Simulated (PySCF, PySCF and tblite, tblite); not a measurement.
# C₆H₁₂N₂: a path driven as pyramidal inversion, and NMR exchange

How fast is pyramidal inversion in C₆H₁₂N₂ (`C[C@@]1(N)CC12CNC2`), and when do the exchanging lines merge?

Programs: PySCF 2.14.0 with density-fitted response routines of our own, and tblite 0.8.0. All values are computed, except where a source is named. Atoms count from 0 throughout.

## Step 1: The molecule as given

20 atoms, charge 0, multiplicity 1; geometry from: force field or distance geometry start.

Bonds of the start (Å): C0–C1 1.51, C0–H10 1.10, C0–H8 1.09, C0–H9 1.08, C1–C3 1.52, C1–C4 1.49, C1–N2 1.49, C3–C4 1.49, C3–H13 1.08, C3–H14 1.09, C4–C5 1.48, C4–C7 1.48, C5–H15 1.11, C5–H16 1.09, C5–N6 1.47, C7–H18 1.09, C7–H19 1.10, N2–H11 1.02, N2–H12 1.01, N6–C7 1.47, N6–H17 1.02.

## Step 2: GFN2-xTB relaxation, start minimum

The job: settings as JSON, then the geometry in Å.

```
{"job": {"xc": "GFN2-xTB", "basis": "xTB", "kind": "relax"}, "charge": 0, "multiplicity": 1}
C      1.746900     0.372900    -1.119600
C      0.983300    -0.182600     0.053100
N      1.489700    -1.497500     0.537200
C      0.489900     0.795600     1.102500
C     -0.474100     0.118800     0.186700
C     -1.588300    -0.779300     0.546400
N     -2.474100     0.259400    -0.002400
C     -1.352900     0.796100    -0.789800
H      1.628900    -0.283100    -1.987300
H      2.801700     0.457900    -0.884000
H      1.379100     1.371100    -1.400800
H      0.971400    -1.804800     1.365500
H      2.451600    -1.418900     0.830400
H      0.685400     1.845300     0.967500
H      0.476300     0.495000     2.153600
H     -1.735700    -0.980500     1.625100
H     -1.609400    -1.723400     0.002700
H     -3.249600    -0.112300    -0.550400
H     -1.323700     1.886400    -0.831700
H     -1.301500     0.394600    -1.807700
```

Command:

```bash
$ OMP_NUM_THREADS=1 python ens_run.py task.json out
```

One launch serves the whole session.

Log:

```text
step      E/eV     max force
  0    -673.33881    2.188
  1    -673.44299    0.826
  2    -673.46740    0.412
  3    -673.48375    0.237
  4    -673.49313    0.236
  5    -673.50259    0.262
  6    -673.50965    0.225
  7    -673.51395    0.138
  8    -673.51640    0.136
  9    -673.51885    0.125
 10    -673.52195    0.170
 11    -673.52532    0.157
 12    -673.52817    0.136
 13    -673.53057    0.110
 14    -673.53322    0.150
 15    -673.53637    0.170
 16    -673.53943    0.174
 17    -673.54179    0.158
 18    -673.54368    0.130
 19    -673.54579    0.106
 20    -673.54850    0.128
 21    -673.55118    0.126
 22    -673.55319    0.131
 23    -673.55474    0.134
 24    -673.55617    0.104
 25    -673.55766    0.100
 26    -673.55927    0.086
 27    -673.56100    0.107
 28    -673.56282    0.107
 29    -673.56470    0.126
 30    -673.56635    0.114
 31    -673.56747    0.061
 32    -673.56813    0.070
 33    -673.56860    0.053
 34    -673.56901    0.065
 35    -673.56935    0.056
 36    -673.56959    0.031
 37    -673.56976    0.025
 38    -673.56991    0.031
 39    -673.57006    0.041
 40    -673.57021    0.035
 41    -673.57038    0.029
 42    -673.57051    0.024
 43    -673.57064    0.027
 44    -673.57078    0.029
 45    -673.57090    0.031
 46    -673.57103    0.027
 47    -673.57116    0.026
 48    -673.57127    0.022
 49    -673.57136    0.022
 50    -673.57143    0.022
 51    -673.57149    0.015
 52    -673.57154    0.016
 53    -673.57157    0.013
 54    -673.57160    0.013
 55    -673.57163    0.012
 56    -673.57166    0.012
 57    -673.57169    0.015
 58    -673.57172    0.017
 59    -673.57175    0.014
 60    -673.57179    0.019
 61    -673.57183    0.018
 62    -673.57187    0.018
 63    -673.57190    0.015
 64    -673.57192    0.009
 65    -673.57193    0.009
 66    -673.57195    0.010
 67    -673.57196    0.010
 68    -673.57197    0.008
 69    -673.57198    0.007
 70    -673.57199    0.006
 71    -673.57200    0.007
 72    -673.57201    0.006
 73    -673.57201    0.004
 74    -673.57202    0.005
 75    -673.57202    0.004
 76    -673.57202    0.004
 77    -673.57203    0.003
 78    -673.57203    0.003
 79    -673.57203    0.003
```

Relaxing gained 0.233 eV and moved the atoms by 0.19 Å on average (rms).

## Step 3: Relaxed scan, inversion

The job: settings as JSON, then the geometry in Å.

```
{"job": {"xc": "GFN2-xTB", "basis": "xTB", "coordinate": [["t", [17, 5, 7, 6], 0.3333333333333333], ["t", [5, 7, 17, 6], 0.3333333333333333], ["t", [7, 17, 5, 6], 0.3333333333333333]], "kind": "drive"}, "charge": 0, "multiplicity": 1}
C      1.748616     0.352325    -1.127248
C      0.991963    -0.170265     0.073038
N      1.418538    -1.494481     0.436432
C      0.550486     0.821621     1.133384
C     -0.454873     0.170521     0.229599
C     -1.606452    -0.733711     0.636856
N     -2.512548     0.095645    -0.169571
C     -1.393611     0.849326    -0.752696
H      1.670656    -0.358017    -1.947209
H      2.802355     0.478728    -0.882559
H      1.345929     1.309573    -1.445113
H      0.862615    -1.854287     1.203692
H      2.392278    -1.487534     0.723740
H      0.763364     1.869896     0.986660
H      0.566618     0.510964     2.169005
H     -1.878585    -0.725928     1.696452
H     -1.491751    -1.770545     0.300020
H     -3.087619    -0.409586    -0.833082
H     -1.519760     1.928782    -0.631425
H     -1.173369     0.627652    -1.803010
```

Log:

```text
point  coordinate     E/eV
  0     29.900     -673.52309
  1     20.400     -673.42503
  2     10.300     -673.34345
  3      0.100     -673.31092
  4    -10.200     -673.33531
  5    -20.300     -673.41151
  6    -29.700     -673.50216
  7    -38.000     -673.54428
```

The highest point is number 3, 4.9 kcal/mol above the first.

## Step 4: Nudged elastic band, leg 1

The job, as its differences from that of step 3:

```diff
@@ -1,2 +1,2 @@
-{"job": {"xc": "GFN2-xTB", "basis": "xTB", "coordinate": [["t", [17, 5, 7, 6], 0.3333333333333333], ["t", [5, 7, 17, 6], 0.3333333333333333], ["t", [7, 17, 5, 6], 0.3333333333333333]], "kind": "drive"}, "charge": 0, "multiplicity": 1}
+{"job": {"xc": "GFN2-xTB", "basis": "xTB", "kind": "neb"}, "charge": 0, "multiplicity": 1}
 C      1.748616     0.352325    -1.127248
```

Log:

```text
image   E - E0 / eV
  0       0.0000
  1       0.0792
  2       0.2602
  3       0.2096
  4       0.0732
  5       0.0270
  6       0.0232
```

The highest point is number 2, 6.0 kcal/mol above the first.

## Step 5: Saddle search, leg 1

The job: settings as JSON, then the geometry in Å.

```
{"job": {"xc": "GFN2-xTB", "basis": "xTB", "kind": "saddle"}, "charge": 0, "multiplicity": 1}
C      1.760324     0.352269    -1.124902
C      0.998481    -0.176062     0.069472
N      1.437695    -1.494076     0.438971
C      0.541690     0.815142     1.124574
C     -0.451631     0.155913     0.214064
C     -1.593612    -0.771220     0.614830
N     -2.392056    -0.093707    -0.366014
C     -1.378188     0.828205    -0.792653
H      1.688464    -0.357460    -1.945733
H      2.811166     0.482903    -0.871064
H      1.355529     1.308448    -1.443187
H      0.877245    -1.861653     1.198744
H      2.408581    -1.481274     0.735704
H      0.747725     1.865235     0.979941
H      0.553786     0.506415     2.160955
H     -1.938749    -0.661494     1.654636
H     -1.412317    -1.836554     0.409491
H     -3.348113    -0.197228    -0.627445
H     -1.596228     1.887202    -0.586854
H     -1.069791     0.728997    -1.843529
```

Log:

```text
step      E/eV     max force
  0    -673.31181   0.0993
  1    -673.31245   0.0161
  2    -673.31246   0.0010
lowest wavenumbers (cm-1): -658.5 133.5 158.8 171.5 183.3 220.2
```

Point group C1; 1 imaginary mode, 658i cm⁻¹, carried by H17, N6. Steps downhill from it reached both ends.

## Step 6: Shieldings, start: B3LYP/pcSseg-1

The job: settings as JSON, then the geometry in Å.

```
{"job": {"kind": "nmr", "xc": "B3LYP", "basis": "pcSseg-1", "pop": false}, "charge": 0, "multiplicity": 1}
C      1.748616     0.352325    -1.127248
C      0.991963    -0.170265     0.073038
N      1.418538    -1.494481     0.436432
C      0.550486     0.821621     1.133384
C     -0.454873     0.170521     0.229599
C     -1.606452    -0.733711     0.636856
N     -2.512548     0.095645    -0.169571
C     -1.393611     0.849326    -0.752696
H      1.670656    -0.358017    -1.947209
H      2.802355     0.478728    -0.882559
H      1.345929     1.309573    -1.445113
H      0.862615    -1.854287     1.203692
H      2.392278    -1.487534     0.723740
H      0.763364     1.869896     0.986660
H      0.566618     0.510964     2.169005
H     -1.878585    -0.725928     1.696452
H     -1.491751    -1.770545     0.300020
H     -3.087619    -0.409586    -0.833082
H     -1.519760     1.928782    -0.631425
H     -1.173369     0.627652    -1.803010
```

Log:

```text
coarse grid: 16080 points
cycle   1  E = -345.1108243655  dE =  1.162e+00  |g| = 5.555e-01  |ddm| = 4.011e+00
cycle   2  E = -345.0788136119  dE =  3.201e-02  |g| = 6.833e-01  |ddm| = 1.210e+00
cycle   3  E = -345.1874045389  dE = -1.086e-01  |g| = 6.703e-02  |ddm| = 6.889e-01
cycle   4  E = -345.1880915035  dE = -6.870e-04  |g| = 3.191e-02  |ddm| = 7.464e-02
cycle   5  E = -345.1883088499  dE = -2.173e-04  |g| = 5.713e-03  |ddm| = 2.999e-02
cycle   6  E = -345.1883154402  dE = -6.590e-06  |g| = 1.573e-03  |ddm| = 7.093e-03
final grid: 153696 points
cycle   7  E = -345.2504495458  dE = -5.160e-05  |g| = 8.185e-03  |ddm| = 3.825e-02
cycle   8  E = -345.2504390255  dE =  1.052e-05  |g| = 1.053e-02  |ddm| = 1.975e-02
cycle   9  E = -345.2504662803  dE = -2.725e-05  |g| = 7.619e-04  |ddm| = 1.146e-02
cycle  10  E = -345.2504663978  dE = -1.176e-07  |g| = 2.400e-04  |ddm| = 9.168e-04
cycle  11  E = -345.2504664108  dE = -1.294e-08  |g| = 3.803e-05  |ddm| = 2.428e-04
cycle  12  E = -345.2504664110  dE = -2.308e-10  |g| = 2.026e-05  |ddm| = 6.092e-05
converged SCF energy = -345.2504664110

GIAO shielding tensors (ppm)
atom      isotropic    diamagn.    paramagn.     s11        s22        s33       span
  0 C      157.808     244.766     -86.959    136.483    153.884    183.055     46.572
  1 C      140.866     248.250    -107.384    112.930    128.738    180.931     68.001
  2 N      204.816     313.787    -108.971    167.098    206.674    240.674     73.576
  3 C      152.147     252.338    -100.192    126.407    146.135    183.897     57.490
  4 C      151.264     248.883     -97.619    116.547    142.458    194.787     78.240
  5 C      126.702     246.500    -119.797     98.557    125.889    155.661     57.104
  6 N      238.499     322.809     -84.309    192.943    255.826    266.728     73.785
  7 C      124.657     245.619    -120.962     97.092    122.781    154.098     57.006
  8 H       30.265      29.873       0.392     26.288     27.882     36.626     10.337
  9 H       30.360      29.030       1.330     26.487     27.985     36.608     10.120
 10 H       31.575      31.178       0.397     26.958     30.185     37.581     10.623
 11 H       31.749      33.577      -1.828     24.268     30.918     40.061     15.792
 12 H       30.949      31.078      -0.129     24.403     28.583     39.861     15.458
 13 H       31.353      33.278      -1.926     26.390     29.293     38.375     11.985
 14 H       31.811      33.360      -1.550     27.184     29.667     38.580     11.396
 15 H       28.159      30.142      -1.983     24.110     27.041     33.325      9.214
 16 H       27.626      31.817      -4.191     24.216     28.203     30.458      6.241
 17 H       31.293      32.003      -0.710     24.283     28.902     40.693     16.410
 18 H       28.228      30.000      -1.772     24.111     27.207     33.368      9.258
 19 H       27.718      31.694      -3.976     24.154     28.377     30.623      6.469
```

Wall time 83 s (1 thread of Intel Xeon at 2.50GHz, shared host); peak memory 0.88 GiB.

This run: HOMO -5.89 eV, LUMO 0.95 eV; dipole 1.12 D.

## Step 7: Shieldings, saddle of leg 1: B3LYP/pcSseg-1

The job: settings as JSON, then the geometry in Å.

```
{"job": {"kind": "nmr", "xc": "B3LYP", "basis": "pcSseg-1", "pop": false}, "charge": 0, "multiplicity": 1}
C      1.766786     0.354608    -1.123157
C      1.000938    -0.175095     0.068013
N      1.445365    -1.489450     0.441984
C      0.535481     0.814757     1.120950
C     -0.451169     0.148964     0.207000
C     -1.593372    -0.776525     0.611948
N     -2.400204    -0.080786    -0.348652
C     -1.379450     0.822728    -0.796326
H      1.683336    -0.344885    -1.951531
H      2.820864     0.466025    -0.872363
H      1.375853     1.319958    -1.430355
H      0.875664    -1.864209     1.191359
H      2.410586    -1.462897     0.755450
H      0.738576     1.865095     0.974147
H      0.543870     0.506975     2.157699
H     -1.922032    -0.678815     1.658433
H     -1.426525    -1.841229     0.390881
H     -3.358731    -0.179473    -0.605403
H     -1.577070     1.887520    -0.599737
H     -1.088768     0.706731    -1.850340
```

Log:

```text
coarse grid: 16080 points
cycle   1  E = -345.1009538331  dE =  1.231e+00  |g| = 5.647e-01  |ddm| = 4.024e+00
cycle   2  E = -345.0605122680  dE =  4.044e-02  |g| = 7.183e-01  |ddm| = 1.199e+00
cycle   3  E = -345.1792222862  dE = -1.187e-01  |g| = 6.511e-02  |ddm| = 7.044e-01
cycle   4  E = -345.1798733045  dE = -6.510e-04  |g| = 3.354e-02  |ddm| = 7.964e-02
cycle   5  E = -345.1801194533  dE = -2.461e-04  |g| = 4.462e-03  |ddm| = 3.115e-02
cycle   6  E = -345.1801232291  dE = -3.776e-06  |g| = 1.648e-03  |ddm| = 6.746e-03
final grid: 153696 points
cycle   7  E = -345.2419466992  dE = -5.118e-05  |g| = 7.669e-03  |ddm| = 3.774e-02
cycle   8  E = -345.2419378383  dE =  8.861e-06  |g| = 9.814e-03  |ddm| = 1.815e-02
cycle   9  E = -345.2419613020  dE = -2.346e-05  |g| = 7.104e-04  |ddm| = 1.043e-02
cycle  10  E = -345.2419614022  dE = -1.003e-07  |g| = 2.352e-04  |ddm| = 8.790e-04
cycle  11  E = -345.2419614147  dE = -1.250e-08  |g| = 3.565e-05  |ddm| = 2.393e-04
cycle  12  E = -345.2419614150  dE = -2.296e-10  |g| = 1.803e-05  |ddm| = 5.664e-05
converged SCF energy = -345.2419614150

GIAO shielding tensors (ppm)
atom      isotropic    diamagn.    paramagn.     s11        s22        s33       span
  0 C      157.158     244.312     -87.154    136.064    153.109    182.302     46.237
  1 C      140.261     247.738    -107.477    112.500    128.728    179.554     67.055
  2 N      204.281     313.346    -109.065    167.422    205.502    239.919     72.497
  3 C      152.400     252.317     -99.917    125.584    148.418    183.198     57.614
  4 C      149.820     248.186     -98.366    116.301    142.207    190.953     74.652
  5 C      124.472     244.716    -120.244    104.239    116.666    152.511     48.271
  6 N      259.985     324.565     -64.580    183.073    295.433    301.450    118.377
  7 C      122.333     243.896    -121.563    102.773    113.921    150.305     47.532
  8 H       30.120      29.494       0.626     26.028     27.758     36.574     10.546
  9 H       30.343      28.826       1.517     26.550     27.960     36.520      9.970
 10 H       31.498      30.869       0.629     26.879     30.102     37.511     10.633
 11 H       31.597      33.291      -1.693     24.078     30.906     39.808     15.730
 12 H       30.953      30.878       0.075     24.410     28.592     39.859     15.449
 13 H       31.398      33.114      -1.716     26.396     29.407     38.393     11.997
 14 H       31.856      33.194      -1.337     27.199     29.809     38.560     11.361
 15 H       27.665      29.957      -2.292     23.988     26.544     32.463      8.474
 16 H       27.309      30.691      -3.381     23.702     27.196     31.030      7.329
 17 H       32.119      32.504      -0.385     23.261     29.435     43.661     20.400
 18 H       27.755      29.814      -2.059     24.049     26.720     32.496      8.447
 19 H       27.391      30.559      -3.168     23.675     27.314     31.185      7.510
```

Wall time 79 s (1 thread of Intel Xeon at 2.50GHz, shared host); peak memory 0.88 GiB.

This run: HOMO -5.39 eV, LUMO 1.01 eV; dipole 0.94 D.

## Step 8: Shieldings, end: B3LYP/pcSseg-1

The job: settings as JSON, then the geometry in Å.

```
{"job": {"kind": "nmr", "xc": "B3LYP", "basis": "pcSseg-1", "pop": false}, "charge": 0, "multiplicity": 1}
C      1.779568     0.352458    -1.113221
C      1.003281    -0.176741     0.070924
N      1.458215    -1.481389     0.462733
C      0.508796     0.814876     1.109054
C     -0.455279     0.130509     0.182866
C     -1.595117    -0.801282     0.560857
N     -2.395782    -0.242090    -0.538250
C     -1.376673     0.774343    -0.839022
H      1.700183    -0.346645    -1.942092
H      2.831783     0.460987    -0.853915
H      1.394213     1.319158    -1.423458
H      0.887208    -1.857147     1.210465
H      2.420839    -1.442024     0.782246
H      0.702047     1.866938     0.959141
H      0.504538     0.513302     2.147977
H     -1.994907    -0.640136     1.569206
H     -1.404625    -1.867919     0.413922
H     -3.301088     0.123035    -0.268107
H     -1.653960     1.808433    -0.603786
H     -1.049396     0.718778    -1.880149
```

Log:

```text
coarse grid: 16080 points
cycle   1  E = -345.1088918512  dE =  1.162e+00  |g| = 5.597e-01  |ddm| = 4.014e+00
cycle   2  E = -345.0745073736  dE =  3.438e-02  |g| = 6.940e-01  |ddm| = 1.245e+00
cycle   3  E = -345.1864021389  dE = -1.119e-01  |g| = 7.214e-02  |ddm| = 7.224e-01
cycle   4  E = -345.1872297972  dE = -8.277e-04  |g| = 3.356e-02  |ddm| = 8.298e-02
cycle   5  E = -345.1874735171  dE = -2.437e-04  |g| = 5.609e-03  |ddm| = 3.252e-02
cycle   6  E = -345.1874798183  dE = -6.301e-06  |g| = 1.657e-03  |ddm| = 8.194e-03
final grid: 153696 points
cycle   7  E = -345.2494889825  dE = -5.079e-05  |g| = 8.097e-03  |ddm| = 3.666e-02
cycle   8  E = -345.2494789329  dE =  1.005e-05  |g| = 1.036e-02  |ddm| = 1.964e-02
cycle   9  E = -345.2495054447  dE = -2.651e-05  |g| = 7.778e-04  |ddm| = 1.139e-02
cycle  10  E = -345.2495055681  dE = -1.233e-07  |g| = 2.372e-04  |ddm| = 9.725e-04
cycle  11  E = -345.2495055808  dE = -1.270e-08  |g| = 3.579e-05  |ddm| = 2.289e-04
cycle  12  E = -345.2495055810  dE = -2.543e-10  |g| = 1.441e-05  |ddm| = 5.396e-05
converged SCF energy = -345.2495055810

GIAO shielding tensors (ppm)
atom      isotropic    diamagn.    paramagn.     s11        s22        s33       span
  0 C      157.344     244.459     -87.115    136.526    153.429    182.077     45.551
  1 C      139.803     247.883    -108.081    112.130    128.456    178.822     66.692
  2 N      204.482     313.427    -108.945    168.349    205.525    239.572     71.223
  3 C      151.490     252.718    -101.228    125.350    146.790    182.329     56.979
  4 C      151.520     249.192     -97.672    117.176    141.818    195.566     78.390
  5 C      126.826     245.626    -118.801    105.885    116.370    158.222     52.336
  6 N      238.421     321.345     -82.924    191.514    258.761    264.987     73.472
  7 C      124.461     244.843    -120.382    103.306    114.405    155.672     52.366
  8 H       30.062      29.549       0.513     25.942     27.738     36.506     10.564
  9 H       30.339      28.948       1.392     26.551     27.917     36.549      9.998
 10 H       31.490      31.044       0.445     26.861     30.126     37.482     10.621
 11 H       31.575      33.463      -1.887     24.061     30.869     39.796     15.734
 12 H       30.928      31.000      -0.072     24.355     28.560     39.868     15.513
 13 H       31.519      33.473      -1.954     26.593     29.582     38.382     11.789
 14 H       32.012      33.557      -1.546     27.440     30.003     38.593     11.153
 15 H       28.015      31.053      -3.038     24.686     27.315     32.044      7.358
 16 H       27.709      30.644      -2.935     23.756     27.687     31.684      7.928
 17 H       31.129      31.373      -0.243     24.283     28.731     40.374     16.090
 18 H       28.073      30.920      -2.847     24.720     27.462     32.037      7.317
 19 H       27.787      30.536      -2.749     23.709     27.835     31.817      8.108
```

Wall time 79 s (1 thread of Intel Xeon at 2.50GHz, shared host); peak memory 0.88 GiB.

In short: HOMO -5.81 eV, LUMO 0.97 eV; dipole 2.30 D.

(Part 1 of 2 ends here.)
